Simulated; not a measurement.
# Co: a trial structure relaxed, part 2 of 2

Where does Co go from the start given, samarium (9R) type (R-3m, No. 166)?

DFT PBE, scalar-relativistic, plane waves, PAW. The steps go on from the part before.

## 4. Relaxing cell and atoms

input.yaml reads:

```yaml
crystal:
  lattice:
    - [1.2412631212, 0.7166435972, 6.0798939528]
    - [-1.2412631212, 0.7166435972, 6.0798939528]
    - [0.0, -1.4332871943, 6.0798939528]
  atoms:
    - { symbol: Co, position: [0.0, 0.0, 0.0], spin: 1.79 }
    - { symbol: Co, position: [0.2218602982, 0.2218602982, 0.2218602982], spin: 1.79 }
    - { symbol: Co, position: [0.7781397018, 0.7781397018, 0.7781397018], spin: 1.79 }
basis:
  ecutwfc: 420
kpoints:
  mp_grid: { grid: [21, 21, 21] }
hamiltonian:
  xc: pbe
scf:
  occupations: { method: gaussian, width: 0.1 }
output:
  forces: true
  stress: true
  eigenvalues: true
  populations: true
magnetization:
  spin_polarized: true
relax:
  adjacent_minimum: "off"
  f_tol: 0.01
  max_steps: 80
  cell: { stress_tol: 0.05 }
```

Log:

```text
Warning: RAYON_NUM_THREADS=1 ignored (pool sized by the plan → 1); use --threads N
basis.fft_grid_basis auto: the FFT boxes are laid along the combinations [[1, 0, -1], [0, 1, -1], [0, 0, 1]] of the cell's own vectors, 2.483, 2.483 and 6.247 Å long. The dense box has 18×18×45 points. Along the cell's own vectors, as sized, it would have 45×45×45, 6.25 times as many. Of the 12 symmetry operations that the crystal satisfies within crystal.symmetry.tolerance (time reversal apart; of a slab, those that keep its plane) the dense box along the cell's own vectors carries 12, and the one as laid loses 8 of those. basis.fft_grid_basis: typed keeps the cell's own vectors: state it where this run's energies or levels are differenced outside the engine with another run's, or held beside a run that keeps those vectors.
Engine: dft, x86_64-unknown-linux-gnu
Pseudopotentials: kind: paw
Pseudopotential: Co, paw, valence charge 17, recommended cutoff 420 eV (normal), Co.paw
Functional definition: PBE
  parameter kappa = 0.804
  parameter beta = 0.06672455060314922
  exchange = pbe_x(kappa = kappa, mu = beta*pi^2/3)
  correlation = pbe_c(beta = beta)
Crystal: 3 atoms, lattice volume = 32.450 Å³
Basis set: ecut = 420 eV, 609 PW (Γ), FFT grids on a1−a3, a2−a3, a3, exchange–correlation on 36×36×90 points (8 copies of the dense FFT grid, shifted against one another)
Bands: 34, of which v1, the nominal top of the filled ones, is band 26 counted from 1 (25 counted from 0)
Symmetry: 12 space group operations
Space group: R-3m (ITA 166), of the structure as read, at distance tolerance 3.2e-5 Å
Magnetic group: BNS 166.97 (UNI 1327), of the structure as read, at distance tolerance 3.2e-5 Å
k-points: 891 of 9261
Non-local potential: Co, projectors of the file, l = 0: 3, l = 1: 2, l = 2: 3, l = 3: 1
PAW form: soft (Blöchl's): semilocal exchange-correlation on the pseudo side does not see the compensation charge
PAW one-centre angular grid: Co, 590 points (default); XC on 64 Gauss nodes
Initial density: superposition of atomic densities (chi_scale 0.1, normalization cell)
Starting moments: Σ|m| = 5.37 μB on 3 of 3 sites
Initial wavefunctions: pseudopotential atomic-orbital guess
Functional: x = pbe(κ = 0.804, μ = 0.2195149727645171), c = pbe(β = 0.06672455060314922)
SCF iter   1: F=—  HF=-15377.467819 eV  |F-HF|=—  |Δ(HF+E_count)|=         —  Δρ=1.00e-1 (↑3.55e-2 ↓1.00e-1)  dr2=3.42e0  dr2_m=3.25e-1  M=5.103 μB ∫|m|=5.302 μB  β_m=0.30  ethr=3.10e-3  ⟨swp⟩=5.7  Hψ=202396  notcnv=0
Mixer restart at iter 1: flushing history
preconditioner: auto → none  [metal: Δε(μ)=0.000 eV  Ē_g=8.654 eV  σ=0.100 eV  W_gap=0.00  n_scr=4 (ndim 8)  ℏωp=33.9 eV  f_vac=0.000  D(μ)=3.07/eV (n_scr^D=44)  sad-step TF]
SCF iter   2: F=—  HF=-15376.423848 eV  |F-HF|=—  |Δ(HF+E_count)|=    1.04e0  Δρ=4.35e-2 (↑1.86e-2 ↓4.35e-2)  dr2=2.35e-1  dr2_m=2.63e-1  M=5.129 μB ∫|m|=5.391 μB  β_m=0.37  ethr=3.10e-3  ⟨swp⟩=2.4  Hψ=102350  notcnv=0  defer=4508
SCF iter   3: F=—  HF=-15377.374673 eV  |F-HF|=—  |Δ(HF+E_count)|=         —  Δρ=2.43e-2 (↑2.43e-2 ↓1.42e-2)  dr2=2.00e-2  dr2_m=1.04e-1  M=5.102 μB ∫|m|=5.442 μB  β_m=0.37  ethr=4.61e-4  ⟨swp⟩=2.2  Hψ=78276  notcnv=0  defer=4518
Mixer restart at iter 3: flushing history
SCF iter   4: F=—  HF=-15377.882630 eV  |F-HF|=—  |Δ(HF+E_count)|=   5.08e-1  Δρ=1.56e-2 (↑1.56e-2 ↓7.89e-3)  dr2=3.10e-2  dr2_m=3.46e-2  M=5.043 μB ∫|m|=5.420 μB  β_m=0.59  ethr=3.93e-5  ⟨swp⟩=2.0  Hψ=113739  notcnv=0  defer=4525
SCF iter   5: F=—  HF=-15378.361818 eV  |F-HF|=—  |Δ(HF+E_count)|=   4.79e-1  Δρ=2.95e-2 (↑9.70e-3 ↓2.95e-2)  dr2=6.63e-1  dr2_m=3.26e-2  M=4.937 μB ∫|m|=5.368 μB  β_m=0.41  ethr=3.93e-5  ⟨swp⟩=2.2  Hψ=118504  notcnv=0  defer=4529  recentre
SCF iter   6: F=—  HF=-15378.399694 eV  |F-HF|=—  |Δ(HF+E_count)|=   3.79e-2  Δρ=5.78e-3 (↑3.11e-3 ↓5.78e-3)  dr2=2.25e-2  dr2_m=1.92e-3  M=4.923 μB ∫|m|=5.370 μB  β_m=0.58  ethr=3.93e-5  ⟨swp⟩=2.1  Hψ=124263  notcnv=0  defer=4604
SCF iter   7: F=—  HF=-15378.435902 eV  |F-HF|=—  |Δ(HF+E_count)|=   3.62e-2  Δρ=3.01e-3 (↑2.67e-3 ↓3.01e-3)  dr2=5.69e-3  dr2_m=1.36e-4  M=4.887 μB ∫|m|=5.351 μB  β_m=0.48  ethr=3.93e-5  ⟨swp⟩=1.0  Hψ=63757  notcnv=0  defer=4600
SCF iter   8: F=—  HF=-15378.442212 eV  |F-HF|=—  |Δ(HF+E_count)|=   6.31e-3  Δρ=9.94e-4 (↑5.03e-4 ↓9.94e-4)  dr2=1.48e-4  dr2_m=1.43e-4  M=4.872 μB ∫|m|=5.341 μB  β_m=0.71  ethr=1.11e-5  ⟨swp⟩=2.0  Hψ=82871  notcnv=0  defer=4600
SCF iter   9: F=—  HF=-15378.443285 eV  |F-HF|=—  |Δ(HF+E_count)|=   1.07e-3  Δρ=9.40e-4 (↑4.90e-4 ↓9.40e-4)  dr2=3.57e-4  dr2_m=3.57e-5  M=4.866 μB ∫|m|=5.337 μB  β_m=0.71  ethr=2.89e-7  ⟨swp⟩=2.5  Hψ=99992  notcnv=0  defer=4600
SCF iter  10: F=—  HF=-15378.443907 eV  |F-HF|=—  |Δ(HF+E_count)|=   6.22e-4  Δρ=2.24e-4 (↑2.24e-4 ↓1.40e-4)  dr2=4.47e-5  dr2_m=8.06e-7  M=4.858 μB ∫|m|=5.332 μB  β_m=0.53  ethr=2.89e-7  ⟨swp⟩=2.0  Hψ=106258  notcnv=0  defer=4600
SCF iter  11: F=—  HF=-15378.443894 eV  |F-HF|=—  |Δ(HF+E_count)|=   1.27e-5  Δρ=6.37e-5 (↑2.66e-5 ↓6.37e-5)  dr2=2.08e-6  dr2_m=4.41e-7  M=4.857 μB ∫|m|=5.332 μB  β_m=0.62  ethr=8.75e-8  ⟨swp⟩=2.0  Hψ=82471  notcnv=0  defer=4600
SCF iter  12: F=—  HF=-15378.443894 eV  |F-HF|=—  |Δ(HF+E_count)|=   6.84e-8  Δρ=1.61e-5 (↑1.22e-5 ↓1.61e-5)  dr2=5.25e-8  dr2_m=3.95e-8  M=4.857 μB ∫|m|=5.332 μB  β_m=0.76  ethr=4.07e-9  ⟨swp⟩=1.0  Hψ=60588  notcnv=0  defer=4600
SCF iter  13: F=—  HF=-15378.443894 eV  |F-HF|=—  |Δ(HF+E_count)|=   3.12e-8  Δρ=1.50e-5 (↑4.99e-6 ↓1.50e-5)  dr2=1.30e-7  dr2_m=9.47e-9  M=4.857 μB ∫|m|=5.332 μB  β_m=0.85  ethr=1.03e-10  ⟨swp⟩=2.4  Hψ=95417  notcnv=0  defer=4600
SCF iter  14: F=-15378.443894 eV  HF=-15378.443894 eV  |F-HF|=2.57e-9  |Δ(HF+E_count)|=  1.22e-10  Δρ=2.83e-6 (↑1.21e-6 ↓2.83e-6)  dr2=3.42e-9  dr2_m=3.97e-10  M=4.857 μB ∫|m|=5.332 μB  ethr=1.03e-10  ⟨swp⟩=6.0  Hψ=211409  notcnv=0
SCF 1 converged in 14 iterations: F = -15378.443894 eV  dr2 = 3.42e-9
relax step   1: F+E_penalty+E_count = -15378.44389419 eV  Δ(F+E_penalty+E_count) = +0.000e0 eV  max|allowed force component| = 2.563e-2 eV/Å  Δτ_max = 0.0000 Å  P = +1.149 GPa  Ω = 32.450 Å³  (14 SCF iters, dr2 threshold 1.00e-7 eV, accepted)
[... 18 lines left out ...]
relax step   2: F+E_penalty+E_count = -15378.44486548 eV  Δ(F+E_penalty+E_count) = -9.713e-4 eV  max|allowed force component| = 1.670e-2 eV/Å  Δτ_max = 0.0006 Å  P = +0.559 GPa  Ω = 32.542 Å³  energy of the carried Pulay correction = -1.045e-4 eV  (11 SCF iters, dr2 threshold 3.00e-7 eV, accepted)
[... 12 lines left out ...]
relax step   3: F+E_penalty+E_count = -15378.44523558 eV  Δ(F+E_penalty+E_count) = -3.701e-4 eV  max|allowed force component| = 4.667e-4 eV/Å  Δτ_max = 0.0011 Å  P = +0.014 GPa  Ω = 32.629 Å³  energy of the carried Pulay correction = -2.035e-4 eV  (8 SCF iters, dr2 threshold 3.00e-7 eV, accepted)
[... 15 lines left out ...]
relax step   4: F+E_penalty+E_count = -15378.44545470 eV  Δ(F+E_penalty+E_count) = -2.191e-4 eV  max|allowed force component| = 5.514e-4 eV/Å  Δτ_max = 0.0000 Å  P = +0.025 GPa  Ω = 32.629 Å³  stress off target by 3.56e-2 GPa  SCF on the basis re-selected at this cell (its energy is not comparable with the rows above)  (11 SCF iters)
basis re-selected at this cell: Δ(F+E_penalty+E_count) = -2.191e-4 eV, ΔP = +0.011 GPa vs the last step (what re-selecting the basis moved, of the pressure what is left beyond the Pulay correction that the steps carried, after the strain that the cell walked since its last selection, with what the two solves' SCF thresholds leave and, on support functions, any second-order correction that the steps lacked; it is no measure of the basis error at this ecutwfc). This SCF's stress stands 3.56e-2 GPa from its target on what of the cell is left free (relax.cell.stress_tol is 5.00e-2 GPa) and its largest allowed force component is 5.51e-4 eV/Å (relax.f_tol is 1.00e-2 eV/Å): within both
SCF converged after 11 iterations
Magnetization: 4.8797 μB (27.9398 up, 23.0602 down)
Absolute magnetization: 5.3609 μB (∫|ρ↑−ρ↓|, with the PAW one-centre terms)
Spin contamination: 0.0828 ħ² per cell (⟨S²⟩ above its minimum at these occupations)
Per-site moments (μB) at R_I (Å): [(1.7043126019373995, 1.0251827783088383), (1.6982590602669176, 1.0202717790424374), (1.6982590602669176, 1.0202717790424374)]
Free energy (F): -15378.445455 eV
Harris-Foulkes:  -15378.445455 eV  (|F-HF|=1.82e-12)
Internal energy: -15378.429279 eV  (E = F + TS)
E sigma→0 (E₀):  -15378.437367 eV
Entropy (-TS):   -0.016176 eV (-5.392 meV/atom)
Fermi energy:    18.672539 eV
--- Per-component energies (eV) ---
  E_band       = -734.464367
  E_kinetic    = 1360.665778
  E_local      = -8507.464611  (includes V_loc(G=0)·N_el)
  E_nonlocal   = 1362.333663
  E_hartree    = 3565.439625
  E_xc         = -476.973329
  E_vxc        = -615.500751  (∫ρ·V_xc dr)
  E_paw        = -4545.377515  (= ΣΔE_a)
  E_vpaw       = -1465.377828  (= ΣTr[D̂ρ^β])
  E_aug_tail   = 0.000244  (compensation charges beyond the density's cutoff)
  E_ewald      = -8137.053133
  E_smearing   = -0.016176  (= −TS)
  E_closure    = -0.000000  (closes the sum)
  Σ components = -15378.445455   (vs F -15378.445455, Δ=0.00e0)
--- Forces (eV/Å), atoms counted from 1 ---
  atom   1  Co     0.00000000     0.00000000     0.00000000
  atom   2  Co    -0.00000000     0.00000000     0.00055142
  atom   3  Co    -0.00000000    -0.00000000    -0.00055142
  max |Σ_I F_I| component: 6.94e-18 eV/Å
--- Stress (GPa, compression-positive) ---
        0.035569       0.000000       0.000000
        0.000000       0.035569      -0.000000
        0.000000      -0.000000       0.002992
  P = ⅓ Tr σ = 0.0247 GPa (0.247 kbar)
--- Band table (eV; the first three rows and the last of 1782) ---
  k-point 0 ↑: bands = ["-77.4357", "-77.3969", "-77.3852", "-40.7540", "-40.7476", "-40.5506", "-40.5506", "-40.5280", "-40.5280", "-40.5064", "-40.4980", "-40.4980", "9.6265", "12.9329", "12.9496", "15.9089", "15.9089", "16.0089", "16.0683", "16.0683", "16.1246", "16.1639", "16.2463", "16.2463", "16.8282", "16.8282", "17.5762", "17.5762", "17.7120", "17.7120", "29.5606", "29.6446", "40.4655", "40.8890"]
[... 3 lines left out ...]
--- Relaxed structure (3 steps of the walk, 3 accepted, 1 SCFs on fresh bases) ---
  F+E_penalty+E_count = -15378.44545470 eV   max|allowed force component| = 5.514e-4 eV/Å   (the final SCF, on the basis selected at the relaxed cell)
  cell:  # Å, volume = 32.6286 Å³
    - [1.2462920766480048, 0.7195470659582471, 6.064124636134765]
    - [-1.2462920766480048, 0.7195470659582471, 6.064124636134765]
    - [7.032743937606333e-35, -1.439094131866623, 6.064124636140683]
  atoms:
    - { symbol: Co, position: [1.981398178780153e-21, 1.9813981787801592e-21, 1.9813981788492806e-21] }
    - { symbol: Co, position: [0.22195433736741715, 0.22195433736741715, 0.2219543373674171] }
    - { symbol: Co, position: [0.7780456626325829, 0.7780456626325829, 0.7780456626325828] }
--- Löwdin populations: 3 sites ---
  site symbol       q [e]    m [muB]
     0     Co     16.7797     1.6943
     1     Co     16.7792     1.6890
     2     Co     16.7792     1.6890
  spilling = 0.012979 (of n_electrons = 51.000000)
```

Wall time 11 min (1 thread of an x86-64 CPU, shared host); peak memory 1.6 GiB.

The steps of the relaxation:

| step | energy from step 1 (eV/cell) | largest force component (eV/Å) | pressure (GPa) | volume (Å³) |
| --- | --- | --- | --- | --- |
| 1 | 0.0000 | 0.0256 | 1.15 | 32.45 |
| 2 | -0.0010 | 0.0167 | 0.56 | 32.54 |
| 3 | -0.0013 | 0.0005 | 0.01 | 32.63 |
| 4 | -0.0016 | 0.0006 | 0.02 | 32.63 |

Step 1 is the start. Step 4 repeats the geometry before it on a plane-wave basis chosen anew for that cell, so its energy need not be comparable with the rows above.

Lengths and angles in the start's conventional setting:

|  | before | after | change |
| --- | --- | --- | --- |
| a (Å) | 2.483 | 2.493 | +0.4 % |
| b (Å) | 2.483 | 2.493 | +0.4 % |
| c (Å) | 18.240 | 18.192 | -0.3 % |
| volume (Å³/atom) | 10.82 | 10.88 | +0.6 % |
| shortest distance (Å) | 2.471 | 2.473 | +0.1 % |
| space group (0.01 Å) | R-3m | R-3m | same |

Forces and stress were held to the start's 12 operations: a distortion of lower symmetry was not tested.

Site by site:

| atom | moment in the atom's sphere (μB) | Löwdin electrons |
| --- | --- | --- |
| Co1 | 1.70 | 16.78 |
| Co2 | 1.70 | 16.78 |
| Co3 | 1.70 | 16.78 |

The Löwdin counts miss 0.66 of the 51 electrons, which the atomic orbitals do not span, so they are no charges.

## 5. Results

This closing draws on all 2 parts. Changes of volume or cell count from the first structure of part 1.

```
           quantity                                                                        value
cell (conventional)  a = 2.493 Å, b = 2.493 Å, c = 18.192 Å, α = 90.00°, β = 90.00°, γ = 120.00°
        space group                                                               R-3m (No. 166)
             volume                                                                10.88 Å³/atom
    gap on the mesh                                                                 none (metal)
     largest moment                                                                      1.70 μB
```

What this shows: The space group stayed R-3m, and from the first guess the volume went from 12.60 to 10.88 Å³/atom.
